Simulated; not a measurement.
# Si3NiMo: what a guessed cell relaxes into, part 2 of 2

Where does this trial cell of Si3NiMo go when cell and atoms are let free?

DFT PBE, scalar-relativistic, plane waves, PAW.

### 4 Relaxation on the finer mesh

The end of the coarse run is made exact in the group found at a tolerance of 0.06 Å and reduced to its primitive cell.

The input, input.yaml:

```yaml
crystal:
  lattice:
    - [4.3438583044, 0.0, 0.0]
    - [0.0, 4.3438583044, 0.0]
    - [0.0, 0.0, 4.3438583044]
  atoms:
    - { symbol: Si, position: [0.0, 0.5, 0.5] }
    - { symbol: Si, position: [0.5, 0.0, 0.5] }
    - { symbol: Si, position: [0.5, 0.5, 0.0] }
    - { symbol: Ni, position: [0.5, 0.5, 0.5] }
    - { symbol: Mo, position: [0.0, 0.0, 0.0], spin: 2.59 }
basis:
  ecutwfc: 420
kpoints:
  mp_grid: { grid: [10, 10, 10] }
hamiltonian:
  xc: pbe
scf:
  occupations: { method: gaussian, width: 0.1 }
output:
  forces: true
  stress: true
  eigenvalues: true
  populations: true
magnetization:
  spin_polarized: true
relax:
  adjacent_minimum: "off"
  f_tol: 0.01
  max_steps: 80
  cell: { stress_tol: 0.05 }
```

Launch:

```console
> dft run input.yaml --threads 1 --pin off --max-ram 2560MiB --backend cpu --events-out ev --progress --plain --runs-dir out
```

The log of the run:

```text
Warning: RAYON_NUM_THREADS=1 ignored (pool sized by the plan → 1); use --threads N
Engine: dft, aarch64-unknown-linux-gnu
Pseudopotentials: kind: paw
Pseudopotential: Si, paw, valence charge 4, recommended cutoff 420 eV (normal), Si.paw
Pseudopotential: Ni, paw, valence charge 18, recommended cutoff 420 eV (normal), Ni.paw
Pseudopotential: Mo, paw, valence charge 14, recommended cutoff 420 eV (normal), Mo.paw
Functional definition: PBE
  parameter kappa = 0.804
  parameter beta = 0.06672455060314922
  exchange = pbe_x(kappa = kappa, mu = beta*pi^2/3)
  correlation = pbe_c(beta = beta)
Crystal: 5 atoms, lattice volume = 81.965 Å³
Basis set: ecut = 420 eV, 1575 PW (Γ), exchange–correlation on 60×60×60 points (8 copies of the dense FFT grid, shifted against one another)
Bands: 29, of which v1, the nominal top of the filled ones, is band 22 counted from 1 (21 counted from 0)
Symmetry: 48 space group operations
Space group: Pm-3m (ITA 221), of the structure as read, at distance tolerance 4.3e-5 Å
Magnetic group: BNS 221.92 (UNI 1594), of the structure as read, at distance tolerance 4.3e-5 Å
k-points: 56 of 1000
Non-local potential: Si, projectors of the file, l = 0: 2, l = 1: 2, l = 2: 2
Non-local potential: Ni, projectors of the file, l = 0: 3, l = 1: 2, l = 2: 3, l = 3: 1
Non-local potential: Mo, projectors of the file, l = 0: 3, l = 1: 2, l = 2: 2, l = 3: 1
PAW form: soft (Blöchl's): semilocal exchange-correlation on the pseudo side does not see the compensation charge
PAW one-centre angular grid: Si, 110 points (default); XC on 64 Gauss nodes
PAW one-centre angular grid: Ni, 590 points (default); XC on 64 Gauss nodes
PAW one-centre angular grid: Mo, 590 points (default); XC on 64 Gauss nodes
Initial density: superposition of atomic densities (chi_scale 0.1, normalization cell)
Starting moments: Σ|m| = 2.59 μB on 1 of 5 sites
Initial wavefunctions: pseudopotential atomic-orbital guess
Functional: x = pbe(κ = 0.804, μ = 0.2195149727645171), c = pbe(β = 0.06672455060314922)
SCF iter   1: F=—  HF=-12696.582406 eV  |F-HF|=—  |Δ(HF+E_count)|=         —  Δρ=3.28e-2 (↑3.28e-2 ↓2.43e-2)  dr2=5.46e0  dr2_m=2.78e-2  M=2.465 μB ∫|m|=2.651 μB  β_m=0.30  ethr=3.10e-3  ⟨swp⟩=6.6  Hψ=14641  notcnv=0
Mixer restart at iter 1: flushing history
preconditioner: auto → Kerker (q_TF=auto, 2.460 Å⁻¹)  [metal: Δε(μ)=0.002 eV  Ē_g=6.218 eV  σ=0.100 eV  W_gap=0.01  n_scr=18 (ndim 8)  ℏωp=21.7 eV  f_vac=0.000  D(μ)=3.47/eV (n_scr^D=26)]
spin=Collinear: Kerker preconditioning applied to the charge; magnetization (m = ρ↑ − ρ↓) channel mixes plain (no charge-response kernel on spin).
SCF iter   2: F=—  HF=-12697.119263 eV  |F-HF|=—  |Δ(HF+E_count)|=   5.37e-1  Δρ=2.36e-2 (↑2.28e-2 ↓2.36e-2)  dr2=4.03e0  dr2_m=1.26e-2  M=2.419 μB ∫|m|=2.652 μB  β_m=0.61  ethr=3.10e-3  ⟨swp⟩=2.0  Hψ=4827  notcnv=0  defer=141
SCF iter   3: F=—  HF=-12699.038494 eV  |F-HF|=—  |Δ(HF+E_count)|=    1.92e0  Δρ=1.52e-2 (↑1.52e-2 ↓1.20e-2)  dr2=6.50e-1  dr2_m=5.55e-3  M=2.342 μB ∫|m|=2.681 μB  β_m=0.64  ethr=3.10e-3  ⟨swp⟩=3.8  Hψ=6662  notcnv=0  defer=151
SCF iter   4: F=—  HF=-12699.123933 eV  |F-HF|=—  |Δ(HF+E_count)|=   8.54e-2  Δρ=1.50e-2 (↑1.49e-2 ↓1.50e-2)  dr2=7.97e-1  dr2_m=1.30e-3  M=2.322 μB ∫|m|=2.713 μB  β_m=0.64  ethr=1.48e-3  ⟨swp⟩=2.2  Hψ=6226  notcnv=0  defer=162
SCF iter   5: F=—  HF=-12699.067235 eV  |F-HF|=—  |Δ(HF+E_count)|=   5.67e-2  Δρ=2.53e-3 (↑2.53e-3 ↓1.61e-3)  dr2=2.10e-2  dr2_m=6.46e-4  M=2.313 μB ∫|m|=2.760 μB  β_m=0.82  ethr=1.48e-3  ⟨swp⟩=2.2  Hψ=4893  notcnv=0  defer=162
SCF iter   6: F=—  HF=-12699.074712 eV  |F-HF|=—  |Δ(HF+E_count)|=         —  Δρ=1.55e-3 (↑1.55e-3 ↓9.51e-4)  dr2=9.73e-4  dr2_m=8.62e-4  M=2.349 μB ∫|m|=2.852 μB  β_m=0.82  ethr=4.78e-5  ⟨swp⟩=2.4  Hψ=5846  notcnv=0  defer=159
Mixer restart at iter 6: flushing history
SCF iter   7: F=—  HF=-12699.075942 eV  |F-HF|=—  |Δ(HF+E_count)|=   1.23e-3  Δρ=2.17e-3 (↑1.83e-3 ↓2.17e-3)  dr2=8.91e-3  dr2_m=1.56e-4  M=2.360 μB ∫|m|=2.872 μB  β_m=0.82  ethr=2.21e-6  ⟨swp⟩=2.3  Hψ=6105  notcnv=0  defer=162
SCF iter   8: F=—  HF=-12699.074440 eV  |F-HF|=—  |Δ(HF+E_count)|=   1.50e-3  Δρ=9.11e-4 (↑9.11e-4 ↓5.43e-4)  dr2=8.13e-4  dr2_m=8.72e-5  M=2.360 μB ∫|m|=2.882 μB  β_m=0.77  ethr=2.21e-6  ⟨swp⟩=2.3  Hψ=6048  notcnv=0  defer=159
SCF iter   9: F=—  HF=-12699.074458 eV  |F-HF|=—  |Δ(HF+E_count)|=   1.84e-5  Δρ=6.59e-4 (↑6.59e-4 ↓4.21e-4)  dr2=5.48e-4  dr2_m=2.70e-5  M=2.364 μB ∫|m|=2.891 μB  β_m=0.88  ethr=1.85e-6  ⟨swp⟩=1.2  Hψ=3307  notcnv=0  defer=159
SCF iter  10: F=—  HF=-12699.074420 eV  |F-HF|=—  |Δ(HF+E_count)|=   3.82e-5  Δρ=1.95e-4 (↑1.95e-4 ↓1.31e-4)  dr2=5.43e-5  dr2_m=1.66e-6  M=2.366 μB ∫|m|=2.899 μB  β_m=0.72  ethr=1.24e-6  ⟨swp⟩=2.1  Hψ=3982  notcnv=0  defer=160
SCF iter  11: F=—  HF=-12699.074485 eV  |F-HF|=—  |Δ(HF+E_count)|=   6.51e-5  Δρ=1.66e-5 (↑1.66e-5 ↓1.05e-5)  dr2=1.92e-7  dr2_m=9.32e-8  M=2.367 μB ∫|m|=2.900 μB  β_m=0.86  ethr=1.23e-7  ⟨swp⟩=2.0  Hψ=4218  notcnv=0  defer=161
SCF iter  12: F=—  HF=-12699.074485 eV  |F-HF|=—  |Δ(HF+E_count)|=   1.43e-7  Δρ=7.08e-6 (↑6.43e-6 ↓7.08e-6)  dr2=9.65e-8  dr2_m=2.45e-9  M=2.367 μB ∫|m|=2.901 μB  β_m=0.86  ethr=4.36e-10  ⟨swp⟩=2.1  Hψ=5761  notcnv=0  defer=161
SCF iter  13: F=-12699.074485 eV  HF=-12699.074485 eV  |F-HF|=4.46e-8  |Δ(HF+E_count)|=   3.79e-8  Δρ=4.68e-6 (↑4.68e-6 ↓4.30e-6)  dr2=5.09e-8  dr2_m=1.35e-10  M=2.367 μB ∫|m|=2.901 μB  ethr=2.19e-10  ⟨swp⟩=7.2  Hψ=12954  notcnv=0
SCF 1 converged in 13 iterations: F = -12699.074485 eV  dr2 = 5.09e-8
relax step   1: F+E_penalty+E_count = -12699.07448498 eV  Δ(F+E_penalty+E_count) = +0.000e0 eV  max|allowed force component| = 1.386e-29 eV/Å  Δτ_max = 0.0000 Å  P = -0.555 GPa  Ω = 81.965 Å³  (13 SCF iters, dr2 threshold 1.00e-7 eV, accepted)
[... 16 lines left out ...]
relax step   2: F+E_penalty+E_count = -12699.07529723 eV  Δ(F+E_penalty+E_count) = -8.122e-4 eV  max|allowed force component| = 2.756e-29 eV/Å  Δτ_max = 0.0000 Å  P = -0.223 GPa  Ω = 81.658 Å³  energy of the carried Pulay correction = +6.468e-5 eV  (8 SCF iters, dr2 threshold 5.00e-7 eV, accepted)
[... 14 lines left out ...]
relax step   3: F+E_penalty+E_count = -12699.07548227 eV  Δ(F+E_penalty+E_count) = -1.850e-4 eV  max|allowed force component| = 8.875e-30 eV/Å  Δτ_max = 0.0000 Å  P = +0.003 GPa  Ω = 81.453 Å³  energy of the carried Pulay correction = +1.080e-4 eV  (9 SCF iters, dr2 threshold 1.24e-7 eV, accepted)
[... 14 lines left out ...]
relax step   4: F+E_penalty+E_count = -12699.07537996 eV  Δ(F+E_penalty+E_count) = +1.023e-4 eV  max|allowed force component| = 8.415e-30 eV/Å  Δτ_max = 0.0000 Å  P = +0.002 GPa  Ω = 81.453 Å³  stress off target by 1.56e-3 GPa  SCF on the basis re-selected at this cell (its energy is not comparable with the rows above)  (8 SCF iters)
basis re-selected at this cell: Δ(F+E_penalty+E_count) = +1.023e-4 eV, ΔP = -0.001 GPa vs the last step (what re-selecting the basis moved, of the pressure what is left beyond the Pulay correction that the steps carried, after the strain that the cell walked since its last selection, with what the two solves' SCF thresholds leave and, on support functions, any second-order correction that the steps lacked; it is no measure of the basis error at this ecutwfc). This SCF's stress stands 1.56e-3 GPa from its target on what of the cell is left free (relax.cell.stress_tol is 5.00e-2 GPa) and its largest allowed force component is 8.41e-30 eV/Å (relax.f_tol is 1.00e-2 eV/Å): within both
SCF converged after 8 iterations
Magnetization: 2.3282 μB (23.1641 up, 20.8359 down)
Absolute magnetization: 2.8556 μB (∫|ρ↑−ρ↓|, with the PAW one-centre terms)
Spin contamination: 0.2073 ħ² per cell (⟨S²⟩ above its minimum at these occupations)
Per-site moments (μB) at R_I (Å): [(-0.007715303997002828, 0.8940512026576647), (-0.007715303997003205, 0.8940512026576647), (-0.0077153039970027665, 0.8940512026576647), (-0.09097185197303834, 0.8940512026576647), (2.126740600137776, 1.264379336254446)]
Free energy (F): -12699.075380 eV
Harris-Foulkes:  -12699.075380 eV  (|F-HF|=3.64e-12)
Internal energy: -12699.056003 eV  (E = F + TS)
E sigma→0 (E₀):  -12699.065691 eV
Entropy (-TS):   -0.019377 eV (-3.875 meV/atom)
Fermi energy:    11.947032 eV
--- Per-component energies (eV) ---
  E_band       = -521.817820
  E_kinetic    = 846.050686
  E_local      = -6460.226473  (includes V_loc(G=0)·N_el)
  E_nonlocal   = 857.799787
  E_hartree    = 2694.590945
  E_xc         = -433.648507
  E_vxc        = -478.191751  (∫ρ·V_xc dr)
  E_paw        = -6368.762220  (= ΣΔE_a)
  E_vpaw       = -676.432465  (= ΣTr[D̂ρ^β])
  E_aug_tail   = 0.000600  (compensation charges beyond the density's cutoff)
  E_ewald      = -3834.860821
  E_smearing   = -0.019377  (= −TS)
  E_closure    = 0.000000  (closes the sum)
  Σ components = -12699.075380   (vs F -12699.075380, Δ=0.00e0)
--- Forces (eV/Å), atoms counted from 1 ---
  atom   1  Si    -0.00000000     0.00000000    -0.00000000
  atom   2  Si     0.00000000    -0.00000000     0.00000000
  atom   3  Si     0.00000000    -0.00000000     0.00000000
  atom   4  Ni     0.00000000    -0.00000000    -0.00000000
  atom   5  Mo    -0.00000000     0.00000000     0.00000000
  max |Σ_I F_I| component: 1.05e-29 eV/Å
--- Stress (GPa, compression-positive) ---
        0.001556       0.000000       0.000000
        0.000000       0.001556       0.000000
        0.000000       0.000000       0.001556
  P = ⅓ Tr σ = 0.0016 GPa (0.016 kbar)
--- Band table (eV; the first three rows and the last of 112) ---
  k-point 0 ↑: bands = ["-92.3788", "-52.8126", "-52.8126", "-52.8126", "-49.5505", "-23.7066", "-23.7066", "-23.7066", "-0.2601", "4.8411", "4.8411", "7.5997", "7.5997", "7.5997", "8.3354", "8.3354", "8.3354", "9.3851", "9.3851", "10.8168", "10.8168", "10.8168", "11.3601", "12.6973", "12.6973", "13.6069", "13.6069", "13.6069", "15.2826"]
[... 3 lines left out ...]
--- Relaxed structure (3 steps of the walk, 3 accepted, 1 SCFs on fresh bases) ---
  F+E_penalty+E_count = -12699.07537996 eV   max|allowed force component| = 8.415e-30 eV/Å   (the final SCF, on the basis selected at the relaxed cell)
  cell:  # Å, volume = 81.4527 Å³
    - [4.334793709855344, 1.612464784167959e-34, -1.6049416203226965e-35]
    - [3.2851148790980193e-35, 4.334793709855344, -8.024708101613482e-36]
    - [-4.81482486096809e-35, -8.024708101613482e-36, 4.334793709855344]
  atoms:
    - { symbol: Si, position: [1.0391449238999076e-36, 0.5, 0.5] }
    - { symbol: Si, position: [0.5, 8.082238296892779e-38, 0.5] }
    - { symbol: Si, position: [0.5, 0.5, 7.504935561515867e-38] }
    - { symbol: Ni, position: [0.5, 0.5, 0.5] }
    - { symbol: Mo, position: [-3.290625592350207e-36, -1.500987112545704e-37, -1.703043069723117e-37] }
--- Löwdin populations: 5 sites ---
  site symbol       q [e]    m [muB]
     0     Si      4.0757    -0.0530
     1     Si      4.0757    -0.0530
     2     Si      4.0757    -0.0530
     3     Ni     17.5359    -0.0728
     4     Mo     13.8499     2.5362
  spilling = 0.008799 (of n_electrons = 44.000000)
```

Wall time 91 s (1 thread of Arm Neoverse V1, shared host); peak memory 0.51 GiB.

Step by step:

```csv
step,E - E(step 1) (eV/cell),largest force component (eV/Å),pressure (GPa),volume (Å³)
1,0.0000,0.0000,-0.56,81.96
2,-0.0008,0.0000,-0.22,81.66
3,-0.0010,0.0000,0.00,81.45
4,-0.0009,0.0000,0.00,81.45
```

Step 1 is the start. Step 4 repeats the geometry before it on a plane-wave basis chosen anew for that cell, so its energy need not be comparable with the rows above.

|  | before | after | change |
| --- | --- | --- | --- |
| a (Å) | 4.344 | 4.335 | -0.2 % |
| b (Å) | 4.344 | 4.335 | -0.2 % |
| c (Å) | 4.344 | 4.335 | -0.2 % |
| volume (Å³/atom) | 16.39 | 16.29 | -0.6 % |
| shortest distance (Å) | 2.172 | 2.167 | -0.2 % |
| space group (0.01 Å) | Pm-3m | Pm-3m | same |

The run keeps the 48 symmetry operations of the start, so it could not have lowered the symmetry.

By site:

| atom | moment in the atom's sphere (μB) | Löwdin electrons |
| --- | --- | --- |
| Si1 | -0.01 | 4.08 |
| Si2 | -0.01 | 4.08 |
| Si3 | -0.01 | 4.08 |
| Ni4 | -0.09 | 17.54 |
| Mo5 | 2.13 | 13.85 |

The Löwdin counts miss 0.39 of the 44 electrons, which the atomic orbitals do not span, so they are no charges.

### 5 Outcome

The summary covers parts 1 to 2. Changes of volume or cell count from the first structure of part 1.

| quantity | value |
| --- | --- |
| symmetry at the end (tolerance 0.05 Å) | space group Pm-3m (No. 221) |
| conventional cell | a = 4.335 Å, b = 4.335 Å, c = 4.335 Å, α = 90.00°, β = 90.00°, γ = 90.00° |
| volume | 16.29 Å³/atom |
| energy over the elements | +0.82 eV/atom |
| gap on the mesh | none (metal) |
| total moment | 2.33 μB/cell |

In words: The space group Pm-3m (No. 221) is kept, and the volume per atom shrinks by 9.3 % from the first guess. With a positive formation energy it can't be a ground state. No finished test with a distortion of lower symmetry is shown, so the end may be a saddle point. Other magnetic orders were not searched.
